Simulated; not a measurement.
# Sr2Mo: a trial structure relaxed, part 3 of 3

Aim: relax a trial structure of Sr2Mo and see where it ends.

DFT PBE, scalar-relativistic, plane waves, PAW. The steps go on from the part before.

### 4 Final relaxation

The end of the coarse run is made exact in the group found at a tolerance of 0.06 Å and reduced to its primitive cell.

File input.yaml:

```yaml
crystal:
  lattice:
    - [3.5772018644, 0.0, 0.0]
    - [-1.7886009322, 3.097947689, 0.0]
    - [0.0, 0.0, 8.7833414368]
  atoms:
    - { symbol: Sr, position: [0.6666666667, 0.3333333333, 0.7222976288] }
    - { symbol: Sr, position: [0.3333333333, 0.6666666667, 0.2777023712] }
    - { symbol: Mo, position: [0.0, 0.0, 0.0] }
basis:
  ecutwfc: 420
kpoints:
  mp_grid: { grid: [15, 15, 6] }
hamiltonian:
  xc: pbe
scf:
  occupations: { method: gaussian, width: 0.1 }
output:
  forces: true
  stress: true
  eigenvalues: true
relax:
  adjacent_minimum: "off"
  f_tol: 0.01
  max_steps: 80
  cell: { stress_tol: 0.05 }
```

Command:

```bash
$ dft run input.yaml --threads 1 --pin off --max-ram 2048MiB --backend cpu --events-out ev --progress --plain --runs-dir out
```

The program printed:

```text
Warning: RAYON_NUM_THREADS=1 ignored (pool sized by the plan → 1); use --threads N
Engine: dft, aarch64-unknown-linux-gnu
Pseudopotentials: kind: paw
Pseudopotential: Sr, paw, valence charge 10, recommended cutoff 420 eV (normal), Sr.paw
Pseudopotential: Mo, paw, valence charge 14, recommended cutoff 420 eV (normal), Mo.paw
Functional definition: PBE
  parameter kappa = 0.804
  parameter beta = 0.06672455060314922
  exchange = pbe_x(kappa = kappa, mu = beta*pi^2/3)
  correlation = pbe_c(beta = beta)
Crystal: 3 atoms, lattice volume = 97.337 Å³
Basis set: ecut = 420 eV, 1835 PW (Γ), exchange–correlation on 48×48×120 points (8 copies of the dense FFT grid, shifted against one another)
Bands: 21, of which v1, the nominal top of the filled ones, is band 17 counted from 1 (16 counted from 0)
Symmetry: 12 space group operations
Space group: P-3m1 (ITA 164), of the structure as read, at distance tolerance 4.6e-5 Å
k-points: 146 of 1350
Non-local potential: Sr, projectors of the file, l = 0: 3, l = 1: 2, l = 2: 2
Non-local potential: Mo, projectors of the file, l = 0: 3, l = 1: 2, l = 2: 2, l = 3: 1
PAW form: soft (Blöchl's): semilocal exchange-correlation on the pseudo side does not see the compensation charge
PAW one-centre angular grid: Sr, 110 points (default); XC on 64 Gauss nodes
PAW one-centre angular grid: Mo, 590 points (default); XC on 64 Gauss nodes
Initial density: superposition of atomic densities (neutral atoms: chi_scale 0, normalization atom), corrected by the library's trained network
Initial wavefunctions: pseudopotential atomic-orbital guess
Functional: x = pbe(κ = 0.804, μ = 0.2195149727645171), c = pbe(β = 0.06672455060314922)
SCF iter   1: F=—  HF=-12040.993341 eV  |F-HF|=—  |Δ(HF+E_count)|=         —  Δρ=5.97e-3  dr2=9.48e-2  ethr=1.77e-3  ⟨swp⟩=6.7  Hψ=16762  notcnv=0
preconditioner: auto → Kerker (q_TF=auto, 2.290 Å⁻¹)  [metal: Δε(μ)=0.013 eV  Ē_g=2.122 eV  σ=0.100 eV  W_gap=0.07  n_scr=24 (ndim 8)  ℏωp=11.9 eV  f_vac=0.000  D(μ)=4.29/eV (n_scr^D=36)]
SCF iter   2: F=—  HF=-12040.990251 eV  |F-HF|=—  |Δ(HF+E_count)|=   3.09e-3  Δρ=2.73e-3  dr2=1.32e-2  ethr=2.79e-4  ⟨swp⟩=1.1  Hψ=4247  notcnv=0
SCF iter   3: F=—  HF=-12040.989573 eV  |F-HF|=—  |Δ(HF+E_count)|=   6.78e-4  Δρ=9.29e-4  dr2=1.95e-3  ethr=3.89e-5  ⟨swp⟩=1.9  Hψ=3479  notcnv=0
SCF iter   4: F=—  HF=-12040.989425 eV  |F-HF|=—  |Δ(HF+E_count)|=   1.48e-4  Δρ=2.36e-4  dr2=1.39e-4  ethr=5.72e-6  ⟨swp⟩=2.6  Hψ=4847  notcnv=0
SCF iter   5: F=—  HF=-12040.989427 eV  |F-HF|=—  |Δ(HF+E_count)|=   2.66e-6  Δρ=7.72e-5  dr2=9.04e-6  ethr=4.07e-7  ⟨swp⟩=1.9  Hψ=4100  notcnv=0
SCF iter   6: F=—  HF=-12040.989447 eV  |F-HF|=—  |Δ(HF+E_count)|=   2.02e-5  Δρ=2.02e-5  dr2=4.03e-7  ethr=2.66e-8  ⟨swp⟩=2.2  Hψ=5050  notcnv=0
SCF iter   7: F=-12040.989448 eV  HF=-12040.989448 eV  |F-HF|=1.09e-9  |Δ(HF+E_count)|=   4.93e-8  Δρ=4.49e-6  dr2=2.55e-8  ethr=2.94e-10  ⟨swp⟩=6.9  Hψ=15648  notcnv=0
SCF 1 converged in 7 iterations: F = -12040.989448 eV  dr2 = 2.55e-8
relax step   1: F+E_penalty+E_count = -12040.98944752 eV  Δ(F+E_penalty+E_count) = +0.000e0 eV  max|allowed force component| = 1.329e-2 eV/Å  Δτ_max = 0.0000 Å  P = -0.176 GPa  Ω = 97.337 Å³  (7 SCF iters, dr2 threshold 1.00e-7 eV, accepted)
Crystal: 3 atoms, lattice volume = 96.119 Å³
Initial density: handed on by an earlier stage of this run
Initial wavefunctions: those handed on with the density
iter 1 solved again at ethr=1.17e-3 eV; its pass at ethr=3.10e-3 eV (dr2=3.97e-1 eV) is discarded
SCF iter   1: F=—  HF=-12041.011120 eV  |F-HF|=—  |Δ(HF+E_count)|=         —  Δρ=7.43e-3  dr2=4.04e-1  ethr=1.17e-3  ⟨swp⟩=1.0  Hψ=17448  notcnv=0
preconditioner: auto → Kerker (q_TF=auto, 2.294 Å⁻¹)  [metal: Δε(μ)=0.003 eV  Ē_g=2.079 eV  σ=0.100 eV  W_gap=0.02  n_scr=24 (ndim 8)  ℏωp=12.0 eV  f_vac=0.000  D(μ)=4.40/eV (n_scr^D=36)]
SCF iter   2: F=—  HF=-12040.993381 eV  |F-HF|=—  |Δ(HF+E_count)|=   1.77e-2  Δρ=2.27e-3  dr2=5.73e-2  ethr=1.17e-3  ⟨swp⟩=1.0  Hψ=3066  notcnv=0
SCF iter   3: F=—  HF=-12040.989376 eV  |F-HF|=—  |Δ(HF+E_count)|=   4.01e-3  Δρ=6.07e-4  dr2=4.47e-3  ethr=1.68e-4  ⟨swp⟩=1.0  Hψ=3066  notcnv=0
SCF iter   4: F=—  HF=-12040.989001 eV  |F-HF|=—  |Δ(HF+E_count)|=   3.75e-4  Δρ=2.54e-4  dr2=1.34e-4  ethr=1.31e-5  ⟨swp⟩=1.0  Hψ=3071  notcnv=0
SCF iter   5: F=—  HF=-12040.988993 eV  |F-HF|=—  |Δ(HF+E_count)|=   8.30e-6  Δρ=4.69e-5  dr2=2.61e-6  ethr=3.95e-7  ⟨swp⟩=2.0  Hψ=3799  notcnv=0
SCF iter   6: F=—  HF=-12040.988996 eV  |F-HF|=—  |Δ(HF+E_count)|=   3.45e-6  Δρ=1.49e-5  dr2=4.29e-7  ethr=7.68e-9  ⟨swp⟩=2.1  Hψ=5490  notcnv=0
SCF iter   7: F=-12040.988996 eV  HF=-12040.988996 eV  |F-HF|=3.18e-9  |Δ(HF+E_count)|=   2.92e-8  Δρ=3.23e-6  dr2=1.70e-8  ethr=3.56e-10  ⟨swp⟩=7.1  Hψ=15079  notcnv=0
SCF 2 converged in 7 iterations: F = -12040.988996 eV  dr2 = 1.70e-8
relax step   2: F+E_penalty+E_count = -12040.98899595 eV  Δ(F+E_penalty+E_count) = +4.516e-4 eV  max|allowed force component| = 5.162e-2 eV/Å  Δτ_max = 0.0288 Å  P = -0.015 GPa  Ω = 96.119 Å³  energy of the carried Pulay correction = +5.999e-5 eV  (7 SCF iters, dr2 threshold 1.21e-7 eV, rejected (line search))
Crystal: 3 atoms, lattice volume = 96.662 Å³
iter 1 solved again at ethr=3.41e-4 eV; its pass at ethr=3.10e-3 eV (dr2=1.16e-1 eV) is discarded
SCF iter   1: F=—  HF=-12040.995615 eV  |F-HF|=—  |Δ(HF+E_count)|=         —  Δρ=3.93e-3  dr2=1.15e-1  ethr=3.41e-4  ⟨swp⟩=1.0  Hψ=15430  notcnv=0
preconditioner: auto → Kerker (q_TF=auto, 2.292 Å⁻¹)  [metal: Δε(μ)=0.005 eV  Ē_g=2.138 eV  σ=0.100 eV  W_gap=0.03  n_scr=24 (ndim 8)  ℏωp=11.9 eV  f_vac=0.000  D(μ)=4.38/eV (n_scr^D=36)]
SCF iter   2: F=—  HF=-12040.991149 eV  |F-HF|=—  |Δ(HF+E_count)|=   4.47e-3  Δρ=1.27e-3  dr2=1.87e-2  ethr=3.39e-4  ⟨swp⟩=1.0  Hψ=3066  notcnv=0
SCF iter   3: F=—  HF=-12040.990139 eV  |F-HF|=—  |Δ(HF+E_count)|=   1.01e-3  Δρ=3.37e-4  dr2=8.84e-4  ethr=5.49e-5  ⟨swp⟩=1.0  Hψ=3066  notcnv=0
SCF iter   4: F=—  HF=-12040.990066 eV  |F-HF|=—  |Δ(HF+E_count)|=   7.26e-5  Δρ=8.61e-5  dr2=1.26e-5  ethr=2.60e-6  ⟨swp⟩=2.1  Hψ=3863  notcnv=0
SCF iter   5: F=—  HF=-12040.990085 eV  |F-HF|=—  |Δ(HF+E_count)|=   1.88e-5  Δρ=3.52e-5  dr2=1.57e-6  ethr=3.71e-8  ⟨swp⟩=2.2  Hψ=4801  notcnv=0
SCF iter   6: F=—  HF=-12040.990084 eV  |F-HF|=—  |Δ(HF+E_count)|=   1.28e-6  Δρ=7.27e-6  dr2=1.09e-7  ethr=4.62e-9  ⟨swp⟩=2.2  Hψ=5379  notcnv=0
SCF iter   7: F=—  HF=-12040.990084 eV  |F-HF|=—  |Δ(HF+E_count)|=   3.58e-9  Δρ=2.35e-6  dr2=9.36e-9  ethr=3.19e-10  ⟨swp⟩=1.1  Hψ=3186  notcnv=0
SCF iter   8: F=—  HF=-12040.990084 eV  |F-HF|=—  |Δ(HF+E_count)|=  8.22e-10  Δρ=6.02e-7  dr2=4.93e-10  ethr=2.75e-11  ⟨swp⟩=2.5  Hψ=4623  notcnv=0
SCF iter   9: F=-12040.990084 eV  HF=-12040.990084 eV  |F-HF|=3.64e-12  |Δ(HF+E_count)|=  1.62e-10  Δρ=1.37e-7  dr2=2.04e-11  ethr=1.00e-12  ⟨swp⟩=5.5  Hψ=18240  notcnv=0
SCF 3 converged in 9 iterations: F = -12040.990084 eV  dr2 = 2.04e-11
relax step   3: F+E_penalty+E_count = -12040.99008354 eV  Δ(F+E_penalty+E_count) = -6.360e-4 eV  max|allowed force component| = 5.584e-3 eV/Å  Δτ_max = 0.0111 Å  P = -0.058 GPa  Ω = 96.662 Å³  energy of the carried Pulay correction = +3.312e-5 eV  (9 SCF iters, accepted)
Crystal: 3 atoms, lattice volume = 96.514 Å³
iter 1 solved again at ethr=4.40e-6 eV; its pass at ethr=3.10e-3 eV (dr2=1.50e-3 eV) is discarded
SCF iter   1: F=—  HF=-12040.990188 eV  |F-HF|=—  |Δ(HF+E_count)|=         —  Δρ=4.94e-4  dr2=1.51e-3  ethr=4.40e-6  ⟨swp⟩=1.0  Hψ=14758  notcnv=0
preconditioner: auto → Kerker (q_TF=auto, 2.293 Å⁻¹)  [metal: Δε(μ)=0.009 eV  Ē_g=2.116 eV  σ=0.100 eV  W_gap=0.05  n_scr=24 (ndim 8)  ℏωp=12.0 eV  f_vac=0.000  D(μ)=4.34/eV (n_scr^D=36)]
SCF iter   2: F=—  HF=-12040.990117 eV  |F-HF|=—  |Δ(HF+E_count)|=   7.02e-5  Δρ=1.55e-4  dr2=1.98e-4  ethr=4.40e-6  ⟨swp⟩=1.0  Hψ=3066  notcnv=0
SCF iter   3: F=—  HF=-12040.990109 eV  |F-HF|=—  |Δ(HF+E_count)|=   8.74e-6  Δρ=3.18e-5  dr2=4.18e-6  ethr=5.82e-7  ⟨swp⟩=1.0  Hψ=3066  notcnv=0
SCF iter   4: F=—  HF=-12040.990122 eV  |F-HF|=—  |Δ(HF+E_count)|=   1.29e-5  Δρ=6.25e-6  dr2=5.73e-8  ethr=1.23e-8  ⟨swp⟩=2.2  Hψ=4026  notcnv=0
iter 5 did not close the SCF: its close was put off for the readings that it lacked (scf_convergence_deferred on its scf_iter line)
SCF iter   5: F=-12040.990122 eV  HF=-12040.990122 eV  |F-HF|=2.56e-9  |Δ(HF+E_count)|=   2.44e-8  Δρ=2.25e-6  dr2=5.91e-9  ethr=1.69e-10  ⟨swp⟩=2.2  Hψ=4873  notcnv=0
SCF iter   6: F=-12040.990122 eV  HF=-12040.990122 eV  |F-HF|=5.93e-10  |Δ(HF+E_count)|=  6.26e-10  Δρ=7.55e-7  dr2=8.91e-10  ethr=1.74e-11  ⟨swp⟩=3.0  Hψ=12256  notcnv=0
SCF 4 converged in 6 iterations: F = -12040.990122 eV  dr2 = 8.91e-10
relax step   4: F+E_penalty+E_count = -12040.99012158 eV  Δ(F+E_penalty+E_count) = -3.804e-5 eV  max|allowed force component| = 3.494e-3 eV/Å  Δτ_max = 0.0005 Å  P = -0.017 GPa  Ω = 96.514 Å³  energy of the carried Pulay correction = +4.047e-5 eV  (6 SCF iters, dr2 threshold 9.10e-9 eV, accepted)
Initial wavefunctions: pseudopotential atomic-orbital guess (no wavefunctions were taken with the density)
iter 1 solved again at ethr=2.04e-6 eV; its pass at ethr=3.10e-3 eV (dr2=6.92e-4 eV) is discarded
SCF iter   1: F=—  HF=-12040.990073 eV  |F-HF|=—  |Δ(HF+E_count)|=         —  Δρ=8.86e-6  dr2=3.60e-8  ethr=2.04e-6  ⟨swp⟩=3.1  Hψ=25049  notcnv=0
eigensolver tolerance schedule: the retry pair's looser diagonalisation over-reported the residual by 19217.55 of it (diagonalisation noise at an unbounded share of the residual, at the tolerance the schedule requests for it); recorded, not acted on — ethr = c·dr2/N_el stays at c = 1.0e-1
preconditioner: auto → Kerker (q_TF=auto, 2.293 Å⁻¹)  [metal: Δε(μ)=0.012 eV  Ē_g=2.118 eV  σ=0.100 eV  W_gap=0.07  n_scr=24 (ndim 8)  ℏωp=12.0 eV  f_vac=0.000  D(μ)=4.34/eV (n_scr^D=36)]
SCF iter   2: F=—  HF=-12040.990082 eV  |F-HF|=—  |Δ(HF+E_count)|=   9.42e-6  Δρ=4.31e-6  dr2=5.69e-9  ethr=1.06e-10  ⟨swp⟩=4.2  Hψ=9453  notcnv=0
SCF iter   3: F=—  HF=-12040.990082 eV  |F-HF|=—  |Δ(HF+E_count)|=  4.69e-10  Δρ=2.68e-6  dr2=1.97e-9  ethr=1.67e-11  ⟨swp⟩=1.2  Hψ=3268  notcnv=0
iter 4 did not close the SCF: its close was put off for the readings that it lacked (scf_convergence_deferred on its scf_iter line)
SCF iter   4: F=-12040.990082 eV  HF=-12040.990082 eV  |F-HF|=0.00e0  |Δ(HF+E_count)|=  4.40e-10  Δρ=1.64e-7  dr2=2.37e-11  ethr=5.79e-12  ⟨swp⟩=2.5  Hψ=5680  notcnv=0
iter 5 did not close the SCF: its close was put off for the readings that it lacked (scf_convergence_deferred on its scf_iter line)
SCF iter   5: F=-12040.990082 eV  HF=-12040.990082 eV  |F-HF|=9.09e-12  |Δ(HF+E_count)|=  7.28e-12  Δρ=7.74e-8  dr2=1.09e-11  ethr=1.00e-12  ⟨swp⟩=1.0  Hψ=3066  notcnv=0
iter 6 did not close the SCF: its close was put off for the readings that it lacked (scf_convergence_deferred on its scf_iter line)
SCF iter   6: F=-12040.990082 eV  HF=-12040.990082 eV  |F-HF|=5.46e-12  |Δ(HF+E_count)|=  5.46e-12  Δρ=2.84e-8  dr2=1.71e-12  ethr=1.00e-12  ⟨swp⟩=1.0  Hψ=3066  notcnv=0
iter 7 did not close the SCF: its close was put off for the readings that it lacked (scf_convergence_deferred on its scf_iter line)
SCF iter   7: F=-12040.990082 eV  HF=-12040.990082 eV  |F-HF|=3.64e-12  |Δ(HF+E_count)|=  5.46e-12  Δρ=8.57e-9  dr2=1.76e-13  ethr=1.00e-12  ⟨swp⟩=1.0  Hψ=3066  notcnv=0
SCF iter   8: F=-12040.990082 eV  HF=-12040.990082 eV  |F-HF|=5.46e-12  |Δ(HF+E_count)|=  7.28e-12  Δρ=3.78e-9  dr2=2.11e-14  ethr=1.00e-12  ⟨swp⟩=3.5  Hψ=11229  notcnv=0
SCF 5 converged in 8 iterations: F = -12040.990082 eV  dr2 = 2.11e-14
relax step   5: F+E_penalty+E_count = -12040.99008243 eV  Δ(F+E_penalty+E_count) = +3.915e-5 eV  max|allowed force component| = 3.518e-3 eV/Å  Δτ_max = 0.0000 Å  P = -0.018 GPa  Ω = 96.514 Å³  stress off target by 2.01e-2 GPa  SCF on the basis re-selected at this cell (its energy is not comparable with the rows above)  (8 SCF iters)
basis re-selected at this cell: Δ(F+E_penalty+E_count) = +3.915e-5 eV, ΔP = -0.000 GPa vs the last step (what re-selecting the basis moved, of the pressure what is left beyond the Pulay correction that the steps carried, after the strain that the cell walked since its last selection, with what the two solves' SCF thresholds leave and, on support functions, any second-order correction that the steps lacked; it is no measure of the basis error at this ecutwfc). This SCF's stress stands 2.01e-2 GPa from its target on what of the cell is left free (relax.cell.stress_tol is 5.00e-2 GPa) and its largest allowed force component is 3.52e-3 eV/Å (relax.f_tol is 1.00e-2 eV/Å): within both
SCF converged after 8 iterations
Free energy (F): -12040.990082 eV
Harris-Foulkes:  -12040.990082 eV  (|F-HF|=5.46e-12)
Internal energy: -12040.968379 eV  (E = F + TS)
E sigma→0 (E₀):  -12040.979231 eV
Entropy (-TS):   -0.021704 eV (-7.235 meV/atom)
Fermi energy:    9.228789 eV
--- Per-component energies (eV) ---
  E_band       = -379.915744
  E_kinetic    = 927.539471
  E_local      = -3142.744336  (includes V_loc(G=0)·N_el)
  E_nonlocal   = 551.082700
  E_hartree    = 1028.827742
  E_xc         = -526.130699
  E_vxc        = -547.805741  (∫ρ·V_xc dr)
  E_paw        = -8591.189764  (= ΣΔE_a)
  E_vpaw       = -225.643359  (= ΣTr[D̂ρ^β])
  E_aug_tail   = 0.000041  (compensation charges beyond the density's cutoff)
  E_ewald      = -2288.353535
  E_smearing   = -0.021704  (= −TS)
  E_closure    = -0.000000  (closes the sum)
  Σ components = -12040.990082   (vs F -12040.990082, Δ=0.00e0)
--- Forces (eV/Å), atoms counted from 1 ---
  atom   1  Sr     0.00000000    -0.00000000     0.00351794
  atom   2  Sr    -0.00000000     0.00000000    -0.00351794
  atom   3  Mo     0.00000000     0.00000000     0.00000000
  max |Σ_I F_I| component: 9.25e-18 eV/Å
--- Stress (GPa, compression-positive) ---
       -0.016197      -0.000000      -0.000000
       -0.000000      -0.016197       0.000000
        0.000000       0.000000      -0.020112
  P = ⅓ Tr σ = -0.0175 GPa (-0.175 kbar)
--- Band table (eV; the first three rows and the last of 146) ---
  k-point 0: bands = ["-51.3754", "-26.3052", "-26.2899", "-25.4060", "-25.4060", "-25.3724", "-8.3850", "-8.2391", "-8.0085", "-8.0085", "-8.0005", "-8.0005", "5.0148", "6.9685", "7.2453", "8.7145", "9.0569", "9.0569", "9.5624", "9.5624", "11.2681"]
  k-point 1: bands = ["-51.3754", "-26.3069", "-26.2882", "-25.4060", "-25.4060", "-25.3725", "-8.3777", "-8.2468", "-8.0080", "-8.0080", "-8.0010", "-8.0010", "5.0869", "6.7275", "7.2770", "8.9406", "9.0572", "9.0572", "9.5638", "9.5638", "11.1270"]
  k-point 2: bands = ["-51.3754", "-26.3096", "-26.2855", "-25.4060", "-25.4060", "-25.3726", "-8.3596", "-8.2656", "-8.0067", "-8.0067", "-8.0023", "-8.0023", "5.2815", "6.3052", "7.2926", "9.0579", "9.0579", "9.3940", "9.5666", "9.5666", "10.7930"]
  k-point 145: bands = ["-51.3679", "-26.1821", "-26.1821", "-25.4642", "-25.4642", "-25.3825", "-8.5996", "-8.5959", "-8.5920", "-8.5920", "-8.1484", "-8.1484", "8.2070", "8.2149", "8.2149", "8.6008", "8.6008", "9.9450", "10.3754", "10.3754", "10.9250"]
--- Relaxed structure (4 steps of the walk, 3 accepted, 1 SCFs on fresh bases) ---
  F+E_penalty+E_count = -12040.99008243 eV   max|allowed force component| = 3.518e-3 eV/Å   (the final SCF, on the basis selected at the relaxed cell)
  cell:  # Å, volume = 96.5136 Å³
    - [3.56842326885589, 6.490033426762586e-33, -1.5958001261716011e-18]
    - [-1.784211634427945, 3.0903452022847087, 7.979000630858006e-19]
    - [-3.918274088086709e-18, 3.922562541487412e-33, 8.75195709254332]
  atoms:
    - { symbol: Sr, position: [0.6666666666666667, 0.33333333333333337, 0.7209740587905346] }
    - { symbol: Sr, position: [0.33333333333333337, 0.6666666666666667, 0.2790259412094655] }
    - { symbol: Mo, position: [1.1156394514135933e-35, -8.461745999843672e-35, -4.11461545429233e-21] }
```

Run time: 83 s. Hardware: 1 thread of Arm Neoverse V1, shared host; peak memory 0.52 GiB.

The steps of the relaxation:

```
step  energy from step 1 (eV/cell)  largest force component (eV/Å)  pressure (GPa)  volume (Å³)
   1                        0.0000                          0.0133           -0.18        97.34
   2                        0.0005                          0.0516           -0.02        96.12
   3                       -0.0006                          0.0056           -0.06        96.66
   4                       -0.0007                          0.0035           -0.02        96.51
   5                       -0.0006                          0.0035           -0.02        96.51
```

Step 1 is the start. Step 5 repeats the geometry before it on a plane-wave basis chosen anew for that cell, so its energy need not be comparable with the rows above. Step 2 was tried and not accepted.

|  | before | after | change |
| --- | --- | --- | --- |
| a (Å) | 3.577 | 3.568 | -0.2 % |
| b (Å) | 3.577 | 3.568 | -0.2 % |
| c (Å) | 8.783 | 8.752 | -0.4 % |
| volume (Å³/atom) | 32.45 | 32.17 | -0.8 % |
| shortest distance (Å) | 3.196 | 3.195 | 0.0 % |
| space group (0.01 Å) | P-3m1 | P-3m1 | same |

The run keeps the 12 symmetry operations of the start, so it could not have lowered the symmetry.

### 5 Variant: xc lda, lower_state_search standard, ecutwfc left out

File input.yaml:

```yaml
crystal:
  lattice:
    - [3.5684232689, 0.0, 0.0]
    - [-1.7842116344, 3.0903452023, 0.0]
    - [0.0, 0.0, 8.7519570925]
  atoms:
    - { symbol: Sr, position: [0.6666666667, 0.3333333333, 0.7209740588] }
    - { symbol: Sr, position: [0.3333333333, 0.6666666667, 0.2790259412] }
    - { symbol: Mo, position: [0.0, 0.0, 0.0] }
kpoints:
  mp_grid: { grid: [15, 15, 6] }
hamiltonian:
  xc: lda
scf:
  occupations: { method: gaussian, width: 0.1 }
  lower_state_search: standard
output:
  forces: true
  eigenvalues: true
  stress: true
```

Command:

```bash
$ dft run input.yaml --threads 1 --pin off --max-ram 2048MiB --backend cpu --events-out ev --progress --plain --runs-dir out
```

The program printed, shortened:

```text
Warning: RAYON_NUM_THREADS=1 ignored (pool sized by the plan → 1); use --threads N
[...]
[... 3 set-up lines as earlier in the session ...]
Functional definition: SPW92
[...]
Crystal: 3 atoms, lattice volume = 96.514 Å³
Basis set: ecut = 420 eV, 1835 PW (Γ)
[...]
Fermi energy:    8.945794 eV
[...]
--- Forces (eV/Å), atoms counted from 1 ---
  atom   1  Sr     0.00000000     0.00000000     0.30988099
  atom   2  Sr     0.00000000    -0.00000000    -0.30988099
  atom   3  Mo    -0.00000000     0.00000000     0.00000000
[...]
--- Stress (GPa, compression-positive) ---
       -3.618851      -0.000000       0.000000
        0.000000      -3.618851       0.000000
       -0.000000       0.000000      -3.866251
  P = ⅓ Tr σ = -3.7013 GPa (-37.013 kbar)
--- Band table (eV; the first three rows and the last of 146) ---
[... band rows left out ...]
[...]
```

Run time: 13 s. Hardware: 1 thread of Arm Neoverse V1, shared host; peak memory 0.47 GiB.

| run | ending | energy change | pressure (GPa) | gap (eV) | force (eV/Å) | cycles | time |
| --- | --- | --- | --- | --- | --- | --- | --- |
| step 4 | converged | - | 0.0 | 0.00 | 0.00 | - | 83 s |
| variant | converged | not comparable | -3.7 | 0.00 | 0.31 | 7 | 13 s |

After a change of functional the difference of the totals has no physical meaning; the pressure goes from 0.0 to -3.7 GPa and the largest force goes from 0.00 to 0.31 eV/Å. The search for lower states changed too.

### 6 What came out

The summary covers parts 1 to 3. Changes of volume or cell count from the first structure of part 1.

```
                              quantity                                                                       value
symmetry at the end (tolerance 0.05 Å)                                                 space group P-3m1 (No. 164)
                     conventional cell  a = 3.568 Å, b = 3.568 Å, c = 8.752 Å, α = 90.00°, β = 90.00°, γ = 120.00°
                                volume                                                               32.17 Å³/atom
              energy over the elements                                                               +1.16 eV/atom
                       gap on the mesh                                                                none (metal)
```

What this shows: The space group P-3m1 (No. 164) is kept, and the volume per atom shrinks by 25.0 % from the first guess. The formation energy is positive, so the separate elements lie lower. No finished test with a distortion of lower symmetry is shown, so the end may be a saddle point.
